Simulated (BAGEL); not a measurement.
**B3LYP/cc-pVDZ (density fitting with qzvpp-jkfit) run of BN2H5S (SMILES NB(N)S)**

What is the energy change on altering one bond length of BN2H5S at B3LYP/cc-pVDZ (density fitting with qzvpp-jkfit)? 

Program for the calculation: BAGEL 1.2.2.

1 further run of the same task is left out (set aside as unsound or not needed).

## Step 1: The system as given

The species is BN2H5S (9 atoms), meant as a singlet with charge 0. As SMILES, `NB(N)S`. Geometry: relaxed at PBE0-D4/def2-TZVP.

Bond lengths: N1–B2 1.411 Å, B2–N3 1.411 Å, B2–S4 1.844 Å, N1–H5 1.004 Å, N1–H6 1.002 Å, N3–H7 1.003 Å, N3–H8 1.004 Å, S4–H9 1.340 Å. Angles: N1–B2–N3 122.3°, N1–B2–S4 121.3°, N3–B2–S4 116.4°, B2–N1–H5 122.9°, B2–N1–H6 123.2°, B2–N3–H7 122.8°, B2–N3–H8 123.3°, B2–S4–H9 97.0°, H5–N1–H6 113.7°, H7–N3–H8 113.9°.

## Step 2: A single-point energy at B3LYP/cc-pVDZ (density fitting with qzvpp-jkfit)

Contents of job.json:

```json
{ "bagel" : [

{
  "title" : "molecule",
  "basis" : "cc-pvdz.json",
  "df_basis" : "qzvpp-jkfit",
  "angstrom" : true,
  "geometry" : [
    { "atom" : "N", "xyz" : [    0.043100,    1.056300,   -0.636400 ] },
    { "atom" : "B", "xyz" : [   -0.027600,   -0.118300,    0.142200 ] },
    { "atom" : "N", "xyz" : [    0.800700,   -1.234400,   -0.099000 ] },
    { "atom" : "S", "xyz" : [   -1.208800,   -0.262900,    1.551400 ] },
    { "atom" : "H", "xyz" : [    0.653400,    1.149100,   -1.428800 ] },
    { "atom" : "H", "xyz" : [   -0.454000,    1.896300,   -0.409300 ] },
    { "atom" : "H", "xyz" : [    0.697300,   -2.103500,    0.390600 ] },
    { "atom" : "H", "xyz" : [    1.543400,   -1.234200,   -0.774400 ] },
    { "atom" : "H", "xyz" : [   -1.958900,    0.805200,    1.246300 ] }
  ]
},
{ "title" : "ks", "xc_func" : "b3lyp" },
{ "title" : "print", "file" : "orbitals.molden", "orbitals" : true }

]}
```

The basis set cc-pVDZ is read from a file made from the Basis Set Exchange's data (not shown).

Launch:

```bash
$ BAGEL_NUM_THREADS=1 BAGEL job.json > job.out
```

The log of the run:

```text
* using 1 threads per process

  ===============================================================
  ===============================================================

  *** Geometry ***

  { "atom" : "N", "xyz" : [      0.081447,      1.996118,     -1.202622 ] },
  { "atom" : "B", "xyz" : [     -0.052156,     -0.223555,      0.268719 ] },
  { "atom" : "N", "xyz" : [      1.513104,     -2.332678,     -0.187083 ] },
  { "atom" : "S", "xyz" : [     -2.284301,     -0.496809,      2.931721 ] },
  { "atom" : "H", "xyz" : [      1.234747,      2.171484,     -2.700041 ] },
  { "atom" : "H", "xyz" : [     -0.857936,      3.583488,     -0.773465 ] },
  { "atom" : "H", "xyz" : [      1.317706,     -3.975039,      0.738127 ] },
  { "atom" : "H", "xyz" : [      2.916603,     -2.332300,     -1.463404 ] },
  { "atom" : "H", "xyz" : [     -3.701785,      1.521607,      2.355166 ] },

  Number of auxiliary basis functions:      447

  Since a DF basis is specified, we compute 2- and 3-index integrals:
    o Being stored without compression. Storage requirement is 0.026 GB

  Number of basis functions:       85
  Number of electrons      :       40

    * METHOD: MOLECULE                             0.22

  *** Kohn-Sham DFT ***

    * Removing 16573 points whose weight is below 1.00e-10
    * Grid points: 117581

  === Nuclear Repulsion ===
   148.3546575523

       - DIIS with orbital gradients will be used.

  === KS iteration (b3lyp / cc-pvdz.json) ===
      0       -514.14748241          0.09885502           0.41
      1       -512.41326916          0.14840381           0.39
      2       -502.36821238          0.15822802           0.39
      3       -520.50634454          0.13791361           0.39
      4       -535.11651491          0.02967029           0.39
      5       -535.35089396          0.02310416           0.39
      6       -535.68959224          0.00270096           0.39
      7       -535.69350444          0.00195918           0.39
      8       -535.69539010          0.00069265           0.39
      9       -535.69563804          0.00006292           0.39
     10       -535.69563862          0.00006492           0.39
     11       -535.69564079          0.00000318           0.39
     12       -535.69564080          0.00000135           0.39
     13       -535.69564080          0.00000045           0.39
     14       -535.69564080          0.00000013           0.39
     15       -535.69564080          0.00000006           0.39
     16       -535.69564080          0.00000002           0.39
     17       -535.69564080          0.00000000           0.40
    * SCF iteration converged.

    * Permanent dipole moment:
           (   -0.523169,    -0.313866,     0.821315) a.u.

    * METHOD: KS                                   7.80

    * METHOD: PRINT                                0.02

  ===============================================================
```

Run time: 8.4 s. Hardware: 1 thread of Arm Neoverse V1, shared host; peak memory 0.46 GiB.

## Step 3: The distorted shape at the same level

Contents of input.json:

```json
{ "bagel" : [

{
  "title" : "molecule",
  "basis" : "cc-pvdz.json",
  "df_basis" : "qzvpp-jkfit",
  "angstrom" : true,
  "geometry" : [
    { "atom" : "N", "xyz" : [    0.078451,    1.643609,   -1.025706 ] },
    { "atom" : "B", "xyz" : [   -0.027600,   -0.118300,    0.142200 ] },
    { "atom" : "N", "xyz" : [    0.800700,   -1.234400,   -0.099000 ] },
    { "atom" : "S", "xyz" : [   -1.208800,   -0.262900,    1.551400 ] },
    { "atom" : "H", "xyz" : [    0.688751,    1.736409,   -1.818106 ] },
    { "atom" : "H", "xyz" : [   -0.418649,    2.483609,   -0.798606 ] },
    { "atom" : "H", "xyz" : [    0.697300,   -2.103500,    0.390600 ] },
    { "atom" : "H", "xyz" : [    1.543400,   -1.234200,   -0.774400 ] },
    { "atom" : "H", "xyz" : [   -1.958900,    0.805200,    1.246300 ] }
  ]
},
{
  "title" : "ks",
  "xc_func" : "b3lyp"
},
{
  "title" : "print",
  "file" : "orbitals.molden",
  "orbitals" : true
}

]}
```

The basis set cc-pVDZ is read from a file made from the Basis Set Exchange's data (not shown).

Launch:

```bash
$ BAGEL_NUM_THREADS=1 BAGEL input.json > input.out
```

The log of the run:

```text
* using 1 threads per process

  ===============================================================
  ===============================================================

  *** Geometry ***

  { "atom" : "N", "xyz" : [      0.148251,      3.105971,     -1.938303 ] },
  { "atom" : "B", "xyz" : [     -0.052156,     -0.223555,      0.268719 ] },
  { "atom" : "N", "xyz" : [      1.513104,     -2.332678,     -0.187083 ] },
  { "atom" : "S", "xyz" : [     -2.284301,     -0.496809,      2.931721 ] },
  { "atom" : "H", "xyz" : [      1.301551,      3.281337,     -3.435722 ] },
  { "atom" : "H", "xyz" : [     -0.791132,      4.693341,     -1.509147 ] },
  { "atom" : "H", "xyz" : [      1.317706,     -3.975039,      0.738127 ] },
  { "atom" : "H", "xyz" : [      2.916603,     -2.332300,     -1.463404 ] },
  { "atom" : "H", "xyz" : [     -3.701785,      1.521607,      2.355166 ] },

  Number of auxiliary basis functions:      447

  Since a DF basis is specified, we compute 2- and 3-index integrals:
    o Being stored without compression. Storage requirement is 0.026 GB

  Number of basis functions:       85
  Number of electrons      :       40

    * METHOD: MOLECULE                             0.21

  *** Kohn-Sham DFT ***

    * Removing 15378 points whose weight is below 1.00e-10
    * Grid points: 118776

  === Nuclear Repulsion ===
   135.6088003375

       - DIIS with orbital gradients will be used.

  === KS iteration (b3lyp / cc-pvdz.json) ===
      0       -495.09820849          0.08531460           0.41
      1       -435.04445671          0.15173143           0.39
      2       -498.11996806          0.11598981           0.39
      3       -523.55298916          0.12882247           0.39
      4       -526.49511086          0.09558142           0.40
      5       -534.85777379          0.03756525           0.40
      6       -535.20656253          0.02293249           0.41
      7       -535.26911176          0.02286776           0.41
      8       -535.33007061          0.02131614           0.41
      9       -535.57269024          0.00215006           0.40
     10       -535.57489997          0.00120117           0.40
     11       -535.57566034          0.00034214           0.40
     12       -535.57571408          0.00011401           0.40
     13       -535.57572244          0.00004020           0.40
     14       -535.57572365          0.00001792           0.40
     15       -535.57572381          0.00000810           0.40
     16       -535.57572385          0.00000214           0.40
     17       -535.57572385          0.00000109           0.40
     18       -535.57572385          0.00000052           0.39
     19       -535.57572385          0.00000025           0.40
     20       -535.57572385          0.00000009           0.40
     21       -535.57572385          0.00000003           0.39
     22       -535.57572385          0.00000002           0.40
     23       -535.57572385          0.00000001           0.40
    * SCF iteration converged.

    * Permanent dipole moment:
           (   -0.390051,     0.589700,     0.152246) a.u.

    * METHOD: KS                                  10.34

    * METHOD: PRINT                                0.02

  ===============================================================
```

Run time: 11 s. Hardware: 1 thread of Arm Neoverse V1, shared host; peak memory 0.46 GiB.

## Step 4: Results

Level: B3LYP/cc-pVDZ (density fitting with qzvpp-jkfit).

| quantity | value |
| --- | --- |
| first shape: total energy | -535.69564 Eh |
| first shape: dipole moment | 2.60 D |
| first shape: HOMO energy | -6.27 eV |
| first shape: LUMO energy | 0.82 eV |
| first shape: HOMO–LUMO gap | 7.09 eV |
| distorted shape: total energy | -535.57572 Eh |
| distorted shape: dipole moment | 1.84 D |
| distorted shape: HOMO energy | -5.08 eV |
| distorted shape: LUMO energy | -0.12 eV |
| distorted shape: HOMO–LUMO gap | 4.96 eV |
| energy change with the N1–B2 bond stretched from 1.411 to 2.117 Å | 3.263 eV |

In words: With the N1–B2 bond stretched from 1.411 to 2.117 Å the energy rises by 3.26 eV (75 kcal/mol). The first shape isn't relaxed at this level, so the change isn't measured from a minimum.
